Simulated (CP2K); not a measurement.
**SnHSClF (SMILES [F][Sn]([SH])[Cl]) at GFN1-xTB**

Aim: the vertical ionisation energy of SnHSClF at GFN1-xTB, from 2 runs. 

The calculation is run with CP2K 2026.2.

1 further run of the same task is left out (set aside as unsound or not needed).

## (1) The system as given

The species is SnHSClF (5 atoms), meant as a doublet with charge 0. As SMILES, `[F][Sn]([SH])[Cl]`. Geometry: a GFN2-xTB relaxation, a rough one for these elements and not checked as a minimum. This is one conformer, not always the lowest.

Bond lengths: F1–Sn2 2.094 Å, Sn2–S3 2.625 Å, Sn2–Cl4 2.402 Å, S3–H5 1.330 Å. Angles: F1–Sn2–S3 103.1°, F1–Sn2–Cl4 103.0°, S3–Sn2–Cl4 101.9°, Sn2–S3–H5 94.9°.

## (2) The energy at GFN1-xTB

The input, molecule.xyz:

```xyz
5

F     -1.152530    -1.070290     1.884850
Sn     0.252110    -1.012790     0.333510
S      1.070710     1.481440     0.366240
Cl    -1.119240    -1.056270    -1.638540
H      0.948950     1.657900    -0.946060
```

The input, molecule.inp:

```
&GLOBAL
  PROJECT_NAME molecule
  RUN_TYPE ENERGY
  PRINT_LEVEL MEDIUM
&END GLOBAL
&FORCE_EVAL
  METHOD QS
  &DFT
    CHARGE 0
    MULTIPLICITY 2
    UKS T
    # Quickstep
    &QS
      METHOD XTB
      EPS_DEFAULT 1.0E-10
      &XTB
        GFN_TYPE TBLITE
        &TBLITE
          METHOD GFN1
        &END TBLITE
        CHECK_ATOMIC_CHARGES F
      &END XTB
    &END QS
    &POISSON
      PERIODIC NONE
      POISSON_SOLVER ANALYTIC
    &END POISSON
    &SCF
      SCF_GUESS ATOMIC
      EPS_SCF 1.0E-06
      MAX_SCF 150
      ADDED_MOS 8
      &DIAGONALIZATION
        ALGORITHM STANDARD
      &END DIAGONALIZATION
      &MIXING
        METHOD DIRECT_P_MIXING
        ALPHA 0.4
      &END MIXING
      &SMEAR ON
        METHOD FERMI_DIRAC
        ELECTRONIC_TEMPERATURE [K] 300
      &END SMEAR
    &END SCF
    # extra output
    &PRINT
      &MOMENTS
        PERIODIC F
        REFERENCE COM
        MAX_MOMENT 1
      &END MOMENTS
      &MO ON
        ENERGIES T
        OCCUPATION_NUMBERS T
        NDIGITS 6
        &EACH
          QS_SCF 0
        &END EACH
        ADD_LAST NUMERIC
      &END MO
      &HIRSHFELD OFF
      &END HIRSHFELD
    &END PRINT
  &END DFT
  &SUBSYS
    &CELL
      ABC [angstrom] 10.2 10.7 11.5
      PERIODIC NONE
    &END CELL
    &TOPOLOGY
      COORD_FILE_NAME molecule.xyz
      COORD_FILE_FORMAT XYZ
      &CENTER_COORDINATES
      &END CENTER_COORDINATES
    &END TOPOLOGY
  &END SUBSYS
&END FORCE_EVAL
```

Started as:

```console
$ OMP_NUM_THREADS=1 cp2k.psmp molecule.inp > molecule.out
```

Standard output:

```text
CP2K| version string:                                       CP2K version 2026.2
[...]
 GLOBAL| Method name                                                        CP2K
[...]
 GLOBAL| Run type                                                         ENERGY
[...]
                             - Atoms:                                          5
[...]
                             - Spherical basis functions:                     33
[...]
 Number of electrons:                                                         13
[...]
  *** SCF run converged in    19 steps ***
[...]
  Fermi energy:                                                -0.43798073583783
[...]
 TB_DIPOLE| Moment [Debye]          3.82454385       0.54493247      -1.76793359
 TB_DIPOLE| Derivative [a.u.]       0.00000000       0.00000000       0.00000000
[...]
 ENERGY| Total FORCE_EVAL ( QS ) energy [hartree]            -16.181812217592650
[...]
```

Run time: 0.95 s. Hardware: 1 thread of Intel Xeon 6975P-C (Granite Rapids), shared host; peak memory 0.19 GiB.

## (3) The singlet cation, same level

molecule.xyz is that of step 2.

The input, qs.inp:

```
&global
  project qs
  run_type ENERGY
  print_level MEDIUM
&end global

&force_eval
  method QUICKSTEP
  &dft
    charge 1
    multiplicity 1
    # Quickstep
    &qs
      method XTB
      eps_default 1.0E-10
      &xtb
        gfn_type TBLITE
        &tblite
          method GFN1
        &end tblite
        check_atomic_charges F
      &end xtb
    &end qs
    &poisson
      periodic NONE
      poisson_solver ANALYTIC
    &end poisson
    # SCF settings
    &scf
      scf_guess ATOMIC
      eps_scf 1.0E-06
      max_scf 150
      added_mos 2
      &diagonalization
        algorithm STANDARD
      &end diagonalization
      &mixing
        method DIRECT_P_MIXING
        alpha 0.4
      &end mixing
    &end scf
    # extra output
    &print
      &moments
        periodic F
        reference COM
        max_moment 1
      &end moments
      &mo ON
        energies T
        occupation_numbers T
        ndigits 6
        &each
          qs_scf 0
        &end each
        add_last NUMERIC
      &end mo
      &hirshfeld OFF
      &end hirshfeld
    &end print
  &end dft
  &subsys
    # vacuum box
    &cell
      abc [angstrom] 10.2 10.7 11.5
      periodic NONE
    &end cell
    &topology
      coord_file_name molecule.xyz
      coord_file_format XYZ
      &center_coordinates
      &end center_coordinates
    &end topology
  &end subsys
&end force_eval
```

Started as:

```console
$ OMP_NUM_THREADS=1 cp2k.psmp qs.inp > qs.out
```

Standard output:

```text
CP2K| version string:                                       CP2K version 2026.2
[...]
 GLOBAL| Method name                                                        CP2K
[...]
 GLOBAL| Run type                                                         ENERGY
[...]
                             - Atoms:                                          5
[...]
                             - Spherical basis functions:                     33
[...]
 Number of electrons:                                                         24
[...]
  *** SCF run converged in    30 steps ***
[...]
  Fermi energy:                                                -0.66128806017218
[...]
 TB_DIPOLE| Moment [Debye]          2.24446395       1.42918286      -4.18212639
 TB_DIPOLE| Derivative [a.u.]       0.00000000       0.00000000       0.00000000
[...]
 ENERGY| Total FORCE_EVAL ( QS ) energy [hartree]            -15.633880810855580
[...]
```

Wall time 0.93 s (1 thread of Intel Xeon 6975P-C (Granite Rapids), shared host); peak memory 0.19 GiB.

## (4) Results

Level: GFN1-xTB.

```
                                                  quantity         value
                             doublet SnHSClF: total energy  -16.18181 Eh
doublet SnHSClF: dipole moment (from atomic charges alone)        4.25 D
       doublet SnHSClF: HOMO energy (highest over α and β)     -12.06 eV
        doublet SnHSClF: LUMO energy (lowest over α and β)     -11.78 eV
                              singlet cation: total energy  -15.63388 Eh
                               singlet cation: HOMO energy     -18.21 eV
                               singlet cation: LUMO energy     -17.78 eV
                             singlet cation: HOMO–LUMO gap       0.43 eV
        vertical ionisation energy (to the singlet cation)     14.910 eV
```

Removing an electron at fixed nuclei costs 14.91 eV (1439 kJ/mol). Only the singlet of the ionised species was computed; a triplet could lie lower. No empirical shift is applied, and without it xTB methods put this difference several eV too high. The dipole (doublet SnHSClF) comes from point charges on the atoms alone, without atomic dipoles, so it is partial.
